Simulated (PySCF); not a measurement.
# CBr4: NMR shieldings, spin-spin couplings

Aim: compute the NMR shieldings, spin-spin couplings of CBr4 (`BrC(Br)(Br)Br`).

Programs: PySCF 2.14.0, with routines of our own; each step states its level. All values are computed. Atoms count from 0.

### 1 The system as given

5 atoms, charge 0, multiplicity 1; geometry from: GFN2-xTB.

### 2 Optimising the geometry at PBE0-D3(BJ)/def2-SVP

The job: settings as JSON, then the geometry in Å.

```
{"job": {"xc": "PBE0", "basis": "def2-SVP", "d3": "d3bj", "grid": 1, "maxiter": 30, "shake": 0.01, "kind": "geom"}, "charge": 0, "multiplicity": 1}
Br    -1.248130    -0.891130     1.185180
C     -0.003630    -0.003630    -0.005320
Br     1.370880     0.850040     1.040770
Br    -0.881790     1.341120    -1.071280
Br     0.796240    -1.330380    -1.187240
```

On the command line:

```console
> OMP_NUM_THREADS=1 python heavy_run.py task.json out
```

This one command runs all jobs of the session in turn.

The program printed:

```text
step   0  E = -10332.19332025  max force = 0.003735
step   1  E = -10332.19343729  max force = 0.003478
step   2  E = -10332.19357584  max force = 0.001335
step   3  E = -10332.19359672  max force = 0.000625
step   4  E = -10332.19359790  max force = 0.000155
optimisation converged
```

It took 84 s on 1 thread of Arm Neoverse V2, shared host; peak memory 0.71 GiB.

The steps of the relaxation:

| step | energy from step 0 (eV) | largest force component (eV/Å) |
| --- | --- | --- |
| 0 | 0.0000 | 0.1921 |
| 1 | -0.0032 | 0.1788 |
| 2 | -0.0070 | 0.0686 |
| 3 | -0.0075 | 0.0321 |
| 4 | -0.0076 | 0.0080 |

Distances of close pairs at the start and the end, largest changes first:

| bond | before (Å) | after (Å) | change (Å) |
| --- | --- | --- | --- |
| C1–Br4 | 1.949 | 1.934 | -0.015 |
| C1–Br2 | 1.927 | 1.935 | +0.008 |
| C1–Br3 | 1.928 | 1.935 | +0.007 |
| Br0–C1 | 1.937 | 1.934 | -0.003 |

The next job starts from the end point, and lists it.

```
                         at the end point                value
  point group (found at 0.08 Å tolerance)                   Td
rotational constants (GHz, main isotopes)  0.642, 0.642, 0.641
                        dipole moment (D)                 0.00
```

### 3 NMR shieldings: PBE0/pcJ-1 Br:dyall-v2z, non-relativistic

The job: settings as JSON, then the geometry in Å.

```
{"job": {"kind": "hnmr", "xc": "PBE0", "basis": {"default": "pcJ-1", "Br": "dyall-v2z"}, "rel": "nr"}, "charge": 0, "multiplicity": 1}
Br    -1.340489    -0.068497     1.379737
C      0.006107    -0.007147    -0.007290
Br     1.586075     0.882460     0.668076
Br    -0.682631     0.967693    -1.530260
Br     0.461563    -1.807683    -0.546400
```

Level: PBE0/pcJ-1 Br:dyall-v2z GIAO NMR shielding, non-relativistic, Gaussian nuclei, gas phase.

The program printed:

```text
non-relativistic SCF
coarse grid: 34512 points
cycle   1  E = -10333.2957691732  dE = -8.492e+01  |g| = 4.442e+00  |ddm| = 2.861e+00
cycle   2  E = -10332.9607096671  dE =  3.351e-01  |g| = 2.163e+00  |ddm| = 1.564e+00
cycle   3  E = -10332.8402122057  dE =  1.205e-01  |g| = 1.573e+00  |ddm| = 2.282e+00
cycle   4  E = -10333.4212769336  dE = -5.811e-01  |g| = 6.462e-01  |ddm| = 1.739e+00
cycle   5  E = -10333.4993745427  dE = -7.810e-02  |g| = 6.447e-02  |ddm| = 4.305e-01
cycle   6  E = -10333.4998798411  dE = -5.053e-04  |g| = 1.685e-02  |ddm| = 6.307e-02
cycle   7  E = -10333.4999316334  dE = -5.179e-05  |g| = 1.464e-03  |ddm| = 1.334e-02
cycle   8  E = -10333.4999321640  dE = -5.306e-07  |g| = 1.845e-04  |ddm| = 1.149e-03
final grid: 63504 points
cycle   9  E = -10333.4999291923  dE =  6.676e-09  |g| = 3.733e-04  |ddm| = 5.261e-04
cycle  10  E = -10333.4999290673  dE =  1.250e-07  |g| = 8.065e-04  |ddm| = 9.227e-04
cycle  11  E = -10333.4999292255  dE = -1.582e-07  |g| = 3.975e-05  |ddm| = 6.318e-04
cycle  12  E = -10333.4999292256  dE = -8.367e-11  |g| = 5.006e-06  |ddm| = 1.560e-05
converged SCF energy = -10333.4999292256
check of the scalar solution
cycle   1  E = -10333.4999292257  dE = -1.033e+04  |FDS-SDF| = 5.006e-06
cycle   2  E = -10333.4999292256  dE =  5.457e-11  |FDS-SDF| = 4.499e-06
converged, E = -10333.4999292256

Field gradients (au) and densities at the nuclei (bohr^-3)
atom        Vxx        Vyy        Vzz        centre      nuclear mean
  0 Br    -4.4911    -4.4931     8.9842      29276.156      29252.328
  1 C     -0.0000    -0.0004     0.0004        125.428        125.425
  2 Br    -4.4914    -4.4948     8.9862      29276.157      29252.329
  3 Br    -4.4916    -4.4949     8.9865      29276.157      29252.329
  4 Br    -4.4908    -4.4927     8.9835      29276.156      29252.328

Core orbital energies (eV)
atom   shell        mean    spread
  0 Br 1s       -13149.134   0.000
  0 Br 2s        -1704.632   0.000
  0 Br 3s         -239.454   0.000
  0 Br 4s          -22.333   0.000
  0 Br 2p        -1535.089   0.124
  0 Br 3p         -179.685   0.418
  0 Br 3d          -73.208   0.456
  2 Br 1s       -13149.132   0.000
  2 Br 2s        -1704.630   0.000
  2 Br 3s         -239.452   0.000
  2 Br 4s          -22.330   0.000
  2 Br 2p        -1535.088   0.124
  2 Br 3p         -179.683   0.418
  2 Br 3d          -73.206   0.455
  3 Br 1s       -13149.132   0.000
  3 Br 2s        -1704.630   0.000
  3 Br 3s         -239.452   0.000
  3 Br 4s          -22.329   0.000
  3 Br 2p        -1535.088   0.124
  3 Br 3p         -179.683   0.418
  3 Br 3d          -73.206   0.456
  4 Br 1s       -13149.135   0.000
  4 Br 2s        -1704.633   0.000
  4 Br 3s         -239.456   0.000
  4 Br 4s          -22.335   0.000
  4 Br 2p        -1535.091   0.124
  4 Br 3p         -179.687   0.418
  4 Br 3d          -73.210   0.456

Shielding tensors (ppm)
atom      isotropic    diamagn.    paramagn.     s11        s22        s33       span
  0 Br      878.68     3119.16    -2240.48       1.80       4.94    2629.30    2627.50
  1 C        46.19      236.65     -190.47      46.01      46.14      46.40       0.39
  2 Br      876.28     3119.16    -2242.88      -2.31       0.68    2630.48    2632.78
  3 Br      876.20     3119.16    -2242.96      -2.50       0.50    2630.60    2633.11
  4 Br      880.26     3119.15    -2238.89       4.41       7.44    2628.95    2624.54
```

Wall time 3.8 min (1 thread of Arm Neoverse V2, shared host); peak memory 1.7 GiB.

### 4 Spin-spin couplings: PBE0/pcJ-1 Br:dyall-v2z, non-relativistic

The job: settings as JSON, then the geometry in Å.

```
{"job": {"kind": "hj", "xc": "PBE0", "basis": {"default": "pcJ-1", "Br": "dyall-v2z"}, "rel": "nr", "atoms": [0]}, "charge": 0, "multiplicity": 1}
Br    -1.340489    -0.068497     1.379737
C      0.006107    -0.007147    -0.007290
Br     1.586075     0.882460     0.668076
Br    -0.682631     0.967693    -1.530260
Br     0.461563    -1.807683    -0.546400
```

Level: PBE0/pcJ-1 Br:dyall-v2z indirect spin-spin coupling, non-relativistic, Gaussian nuclei, gas phase.

The program printed:

```text
non-relativistic SCF
coarse grid: 34512 points
cycle   1  E = -10333.2957691732  dE = -8.492e+01  |g| = 4.442e+00  |ddm| = 2.861e+00
cycle   2  E = -10332.9607096671  dE =  3.351e-01  |g| = 2.163e+00  |ddm| = 1.564e+00
cycle   3  E = -10332.8402122057  dE =  1.205e-01  |g| = 1.573e+00  |ddm| = 2.282e+00
cycle   4  E = -10333.4212769336  dE = -5.811e-01  |g| = 6.462e-01  |ddm| = 1.739e+00
cycle   5  E = -10333.4993745427  dE = -7.810e-02  |g| = 6.447e-02  |ddm| = 4.305e-01
cycle   6  E = -10333.4998798411  dE = -5.053e-04  |g| = 1.685e-02  |ddm| = 6.307e-02
cycle   7  E = -10333.4999316334  dE = -5.179e-05  |g| = 1.464e-03  |ddm| = 1.334e-02
cycle   8  E = -10333.4999321640  dE = -5.306e-07  |g| = 1.845e-04  |ddm| = 1.149e-03
final grid: 63504 points
cycle   9  E = -10333.4999291923  dE =  6.676e-09  |g| = 3.733e-04  |ddm| = 5.261e-04
cycle  10  E = -10333.4999290673  dE =  1.250e-07  |g| = 8.065e-04  |ddm| = 9.227e-04
cycle  11  E = -10333.4999292255  dE = -1.582e-07  |g| = 3.975e-05  |ddm| = 6.318e-04
cycle  12  E = -10333.4999292256  dE = -8.367e-11  |g| = 5.006e-06  |ddm| = 1.560e-05
converged SCF energy = -10333.4999292256
two-component SCF
cycle   1  E = -10333.4999292256  dE = -1.033e+04  |FDS-SDF| = 5.006e-06
cycle   2  E = -10333.4999292257  dE = -1.110e-10  |FDS-SDF| = 4.499e-06
converged, E = -10333.4999292257

Indirect spin-spin couplings
  i        j     bonds      J/Hz   K/1e19 T2/J   anisotropy/Hz
  0  79Br   1  13C    1     -216.74     -285.37       278.7
  0  79Br   2  79Br   2      -31.43      -41.40       302.4
  0  79Br   3  79Br   2      -31.52      -41.51       302.7
  0  79Br   4  79Br   2      -31.12      -40.99       300.8
```

Run time: 9.1 min. Hardware: 1 thread of Arm Neoverse V2, shared host; peak memory 1.4 GiB.

### 5 NMR shieldings: PBE0/pcJ-1 Br:dyall-v2z, spin-free

The job: settings as JSON, then the geometry in Å.

```
{"job": {"kind": "hnmr", "xc": "PBE0", "basis": {"default": "pcJ-1", "Br": "dyall-v2z"}, "rel": "sf"}, "charge": 0, "multiplicity": 1}
Br    -1.340489    -0.068497     1.379737
C      0.006107    -0.007147    -0.007290
Br     1.586075     0.882460     0.668076
Br    -0.682631     0.967693    -1.530260
Br     0.461563    -1.807683    -0.546400
```

Method: PBE0/pcJ-1 Br:dyall-v2z GIAO NMR shielding, spin-free X2C, Gaussian nuclei, gas phase.

The program printed:

```text
spin-free SCF
coarse grid: 34512 points
cycle   1  E = -10461.9856340873  dE =  3.388e-01  |g| = 7.599e-01  |ddm| = 2.591e+00
cycle   2  E = -10461.4912070424  dE =  4.944e-01  |g| = 1.668e+00  |ddm| = 1.638e+00
cycle   3  E = -10462.1022094079  dE = -6.110e-01  |g| = 7.256e-02  |ddm| = 1.175e+00
cycle   4  E = -10462.1024007723  dE = -1.914e-04  |g| = 4.569e-02  |ddm| = 3.747e-02
cycle   5  E = -10462.1024766688  dE = -7.590e-05  |g| = 3.428e-03  |ddm| = 1.292e-02
cycle   6  E = -10462.1024777618  dE = -1.093e-06  |g| = 1.174e-03  |ddm| = 3.804e-03
final grid: 63504 points
cycle   7  E = -10462.1030768429  dE = -3.202e-07  |g| = 1.621e-03  |ddm| = 1.642e-03
cycle   8  E = -10462.1030767730  dE =  6.994e-08  |g| = 1.392e-03  |ddm| = 1.609e-03
cycle   9  E = -10462.1030769184  dE = -1.454e-07  |g| = 5.380e-04  |ddm| = 1.176e-03
cycle  10  E = -10462.1030769639  dE = -4.550e-08  |g| = 3.473e-04  |ddm| = 6.203e-04
cycle  11  E = -10462.1030769872  dE = -2.336e-08  |g| = 1.865e-05  |ddm| = 2.314e-04
cycle  12  E = -10462.1030769873  dE = -6.548e-11  |g| = 3.560e-07  |ddm| = 1.885e-05
converged SCF energy = -10462.1030769873
check of the scalar solution
cycle   1  E = -10462.1030769872  dE = -1.046e+04  |FDS-SDF| = 3.560e-07
cycle   2  E = -10462.1030769873  dE = -6.003e-11  |FDS-SDF| = 3.732e-07
converged, E = -10462.1030769873

Field gradients (au) and densities at the nuclei (bohr^-3)
atom        Vxx        Vyy        Vzz        centre      nuclear mean
  0 Br    -4.7584    -4.7605     9.5189      40814.720      40754.966
  1 C     -0.0000    -0.0004     0.0004        126.016        126.013
  2 Br    -4.7587    -4.7623     9.5210      40814.722      40754.967
  3 Br    -4.7589    -4.7624     9.5214      40814.722      40754.968
  4 Br    -4.7581    -4.7601     9.5183      40814.720      40754.966
without picture change
  0 Br                           9.8449                     66242.655
  2 Br                           9.8471                     66242.658
  3 Br                           9.8475                     66242.658
  4 Br                           9.8443                     66242.655

Core orbital energies (eV)
atom   shell        mean    spread
  0 Br 1s       -13365.624   0.000
  0 Br 2s        -1754.808   0.000
  0 Br 3s         -247.794   0.000
  0 Br 4s          -22.961   0.000
  0 Br 2p        -1546.565   0.124
  0 Br 3p         -181.412   0.419
  0 Br 3d          -71.502   0.462
  2 Br 1s       -13365.622   0.000
  2 Br 2s        -1754.806   0.000
  2 Br 3s         -247.792   0.000
  2 Br 4s          -22.957   0.000
  2 Br 2p        -1546.563   0.124
  2 Br 3p         -181.411   0.419
  2 Br 3d          -71.500   0.462
  3 Br 1s       -13365.622   0.000
  3 Br 2s        -1754.806   0.000
  3 Br 3s         -247.792   0.000
  3 Br 4s          -22.957   0.000
  3 Br 2p        -1546.563   0.124
  3 Br 3p         -181.411   0.419
  3 Br 3d          -71.500   0.462
  4 Br 1s       -13365.625   0.000
  4 Br 2s        -1754.810   0.000
  4 Br 3s         -247.795   0.000
  4 Br 4s          -22.962   0.000
  4 Br 2p        -1546.566   0.124
  4 Br 3p         -181.414   0.419
  4 Br 3d          -71.504   0.462

Shielding tensors (ppm)
atom      isotropic    diamagn.    paramagn.     s11        s22        s33       span
  0 Br      803.34     3133.22    -2329.88    -122.06    -118.81    2650.89    2772.95
  1 C        39.12      237.20     -198.08      38.95      39.08      39.34       0.39
  2 Br      800.81     3133.22    -2332.41    -126.37    -123.32    2652.13    2778.50
  3 Br      800.72     3133.22    -2332.50    -126.59    -123.52    2652.26    2778.86
  4 Br      804.97     3133.21    -2328.25    -119.38    -116.24    2650.52    2769.90
```

It took 4 min on 1 thread of Arm Neoverse V2, shared host; peak memory 1.8 GiB.

### 6 Shieldings side by side

| run | Br3 | Br2 | Br0 | Br4 | C1 | time |
| --- | --- | --- | --- | --- | --- | --- |
| step 3, PBE0/pcJ-1 Br:dyall-v2z, non-relativistic | 876.2 | 876.3 | 878.7 | 880.3 | 46.2 | 3.8 min |
| step 5, PBE0/pcJ-1 Br:dyall-v2z, spin-free | 800.7 | 800.8 | 803.3 | 805.0 | 39.1 | 4 min |

### 7 Outcome

```
                                                                    quantity                                                    value
                                                                 point group                                                       Td
                                        rotational constants (main isotopes)                                     0.64, 0.64, 0.64 GHz
              shieldings (step 3, PBE0/pcJ-1 Br:dyall-v2z, non-relativistic)  Br0 878.7, C1 46.2, Br2 876.3, Br3 876.2, Br4 880.3 ppm
largest reduced coupling (step 4, PBE0/pcJ-1 Br:dyall-v2z, non-relativistic)                Br0–C1: J = -216.7 Hz, K = -285·10¹⁹ T²/J
                     shieldings (step 5, PBE0/pcJ-1 Br:dyall-v2z, spin-free)  Br0 803.3, C1 39.1, Br2 800.8, Br3 800.7, Br4 805.0 ppm
```

In words: Relaxing lowered the energy by 0.008 eV in 4 steps; the close pair that moved most is C1–Br4, from 1.949 to 1.934 Å. Br3 (with its equivalent atoms) moves most between the runs, by 75 ppm; the labels say what changes from run to run. No run holds spin-orbit coupling, which is large for shieldings at and beside heavy atoms.
